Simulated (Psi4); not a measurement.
**SnHClOF2 (SMILES [OH][Sn]([F])([F])[Cl]) at B3LYP/def2-SVP (density fitting with def2-universal-jkfit, core potential, sweep point 3)**

Aim: the vertical singlet–triplet gap of SnHClOF2 at B3LYP/def2-SVP (density fitting with def2-universal-jkfit, core potential, sweep point 3), from 2 runs. 

The results are computed with Psi4 1.11.

2 further runs of the same task are left out: 2 set aside as unsound or not needed. Runs told in other sessions of the task aren't counted.

## Step 1: Starting point

SnHClOF2 has 6 atoms, charge 0, and is taken as a singlet. SMILES: `[OH][Sn]([F])([F])[Cl]`. Geometry: relaxed at PBE0-D4/def2-TZVP. This is one conformer, not always the lowest.

Bond lengths: O1–Sn2 1.922 Å, Sn2–F3 1.884 Å, Sn2–F4 1.892 Å, Sn2–Cl5 2.279 Å, O1–H6 0.962 Å. Angles: O1–Sn2–F3 106.5°, O1–Sn2–F4 110.4°, O1–Sn2–Cl5 114.9°, F3–Sn2–F4 106.2°, F3–Sn2–Cl5 110.3°, F4–Sn2–Cl5 108.2°, Sn2–O1–H6 113.6°.

## Step 2: The energy at B3LYP/def2-SVP (density fitting with def2-universal-jkfit, core potential, sweep point 3)

Input file job.in:

```
memory 1600 MB

molecule m {
  0 1
  O     -0.87683292     0.53649325     2.78980268
  Sn     0.47696687    -0.33202488    -0.46770722
  F      3.74638204    -1.61855043     0.10714747
  F     -1.40463343    -2.99918433    -1.92695373
  Cl     0.62247579     2.91131207    -3.29643825
  H     -2.48498985     1.38063391     2.70703267
  units bohr
  symmetry c1
}

set globals {
  basis def2-SVP
  puream true
  scf_type df
  dft_radial_points 99
  dft_spherical_points 590
  df_basis_scf def2-universal-jkfit
}

E, wfn = energy('b3lyp', return_wfn=True)
print_variables()
```

Launch:

```bash
$ psi4 -i job.in -o job.out -n 1
```

job.out:

```text
[...]
    !!!  WARNING: ECP capability is in beta. Please check occupations closely.  !!!
[...]
  Running in c1 symmetry.
[...]
  Nuclear repulsion =  367.174480055601464
[...]
  Multiplicity = 1
[...]
  Nalpha       = 33
  Nbeta        = 33
[...]
    Number of basis functions: 91
[...]
   @DF-RKS iter   1:  -949.50343511412234   -1.49590e+00   1.02041e-02 ADIIS/DIIS
[...]
   @DF-RKS iter  10:  -949.82066897055961   -1.64521e-08   3.97194e-07 DIIS
[...]
    Orbital Energies [Eh]
    ---------------------
    Doubly Occupied:
       1A   -101.532531     2A    -24.677002     3A    -24.674463
       4A    -19.176370     5A     -9.487099     6A     -7.254530
       7A     -7.246823     8A     -7.246696     9A     -5.185653
      10A     -3.529384    11A     -3.528029    12A     -3.526930
      13A     -1.181383    14A     -1.168997    15A     -1.126980
      16A     -1.111065    17A     -1.110534    18A     -1.093462
      19A     -1.061455    20A     -0.988736    21A     -0.841071
      22A     -0.571119    23A     -0.498535    24A     -0.451770
      25A     -0.444945    26A     -0.421985    27A     -0.408247
      28A     -0.404700    29A     -0.403121    30A     -0.378050
      31A     -0.358895    32A     -0.355233    33A     -0.349018
[...]
  @DF-RKS Final Energy:  -949.82066897055961
   => Energetics <=
    Nuclear Repulsion Energy =            367.1744800556014638
    One-Electron Energy =               -2126.4520503902303972
    Two-Electron Energy =                 871.2254423729483506
    DFT Exchange-Correlation Energy =     -61.7685410088789979
    Empirical Dispersion Energy =           0.0000000000000000
    VV10 Nonlocal Energy =                  0.0000000000000000
    Total Energy =                       -949.8206689705596091
[...]
 Multipole Moments:
 ------------------------------------------------------------------------------------
     Multipole            Electronic (a.u.)      Nuclear  (a.u.)        Total (a.u.)
 ------------------------------------------------------------------------------------
 L = 1.  Multiply by 2.5417464519 to convert [e a0] to [Debye]
 Dipole X            :          0.2543232           -0.9717046           -0.7173814
 Dipole Y            :        -10.4762278           11.2576314            0.7814036
 Dipole Z            :          7.9484588           -7.8134361            0.1350227
 Magnitude           :                                                    1.0693263
[...]
```

It took 9.6 s on 1 thread of Intel Xeon at 2.60GHz (Ice Lake), shared host; peak memory 0.86 GiB.

## Step 3: The triplet

Input file calc.inp:

```
memory 1600 MB

molecule {
  0 3
  O     -0.87683292     0.53649325     2.78980268
  Sn     0.47696687    -0.33202488    -0.46770722
  F      3.74638204    -1.61855043     0.10714747
  F     -1.40463343    -2.99918433    -1.92695373
  Cl     0.62247579     2.91131207    -3.29643825
  H     -2.48498985     1.38063391     2.70703267
  units bohr
  symmetry c1
}

set {
  basis def2-SVP
  reference uks
  puream true
  scf_type df
  dft_radial_points 99
  dft_spherical_points 590
  df_basis_scf def2-universal-jkfit
  maxiter 100
}

energy('b3lyp')
```

Launch:

```bash
$ psi4 -n 1 calc.inp calc.out
```

calc.out:

```text
[...]
    !!!  WARNING: ECP capability is in beta. Please check occupations closely.  !!!
[...]
  Running in c1 symmetry.
[...]
  Nuclear repulsion =  367.174480055601464
[...]
  Multiplicity = 3
[...]
  Nalpha       = 34
  Nbeta        = 32
[...]
    Number of basis functions: 91
[...]
   @DF-UKS iter   1:  -949.14328316824890   -1.13575e+00   1.16095e-02 DIIS/ADIIS
[...]
   @DF-UKS iter  19:  -949.63146030737721   -4.80367e-07   8.61538e-07 DIIS
[...]
   @S^2 Observed:                2.007160109E+00
[...]
    Orbital Energies [Eh]
    ---------------------
    Alpha Occupied:
       1A   -101.553375     2A    -24.633286     3A    -24.632943
       4A    -19.258567     5A     -9.509609     6A     -7.278889
       7A     -7.271944     8A     -7.267147     9A     -5.135948
      10A     -3.481061    11A     -3.477573    12A     -3.475253
      13A     -1.139032    14A     -1.133609    15A     -1.118208
      16A     -1.063973    17A     -1.063320    18A     -1.060274
      19A     -1.026215    20A     -1.018092    21A     -0.869536
      22A     -0.604469    23A     -0.519998    24A     -0.475822
      25A     -0.452632    26A     -0.430193    27A     -0.418605
      28A     -0.398073    29A     -0.379501    30A     -0.377475
      31A     -0.374251    32A     -0.369481    33A     -0.365501
      34A     -0.164664
[...]
  @DF-UKS Final Energy:  -949.63146030737721
   => Energetics <=
    Nuclear Repulsion Energy =            367.1744800556014638
    One-Electron Energy =               -2127.0723433439852670
    Two-Electron Energy =                 872.0406217655655610
    DFT Exchange-Correlation Energy =     -61.7742187845588546
    Empirical Dispersion Energy =           0.0000000000000000
    VV10 Nonlocal Energy =                  0.0000000000000000
    Total Energy =                       -949.6314603073772105
  UHF NO Occupations:
  HONO-2 :   32  A 1.9976885
  HONO-1 :   33  A 1.0000000
[...]
 Multipole Moments:
 ------------------------------------------------------------------------------------
     Multipole            Electronic (a.u.)      Nuclear  (a.u.)        Total (a.u.)
 ------------------------------------------------------------------------------------
 L = 1.  Multiply by 2.5417464519 to convert [e a0] to [Debye]
 Dipole X            :          0.0004769           -0.9717046           -0.9712277
 Dipole Y            :         -9.9434630           11.2576314            1.3141684
 Dipole Z            :          8.2835562           -7.8134361            0.4701201
 Magnitude           :                                                    1.7003925
[...]
```

It took 24 s on 1 thread of Intel Xeon at 2.60GHz (Ice Lake), shared host; peak memory 0.87 GiB.

## Step 4: Summary of results

At B3LYP/def2-SVP (density fitting with def2-universal-jkfit, core potential, sweep point 3):

| quantity | value |
| --- | --- |
| singlet: total energy | -949.82067 Eh |
| singlet: dipole moment | 2.72 D |
| singlet: HOMO energy | -9.50 eV |
| singlet: LUMO energy | -2.96 eV |
| singlet: HOMO–LUMO gap | 6.54 eV |
| triplet: total energy | -949.63146 Eh |
| triplet: dipole moment | 4.32 D |
| triplet: HOMO energy (highest over α and β) | -4.48 eV |
| triplet: ⟨S²⟩ | 2.007 |
| vertical energy of the triplet above the singlet | 5.149 eV |

In words: At this shape the triplet lies 5.15 eV (497 kJ/mol) above the singlet.
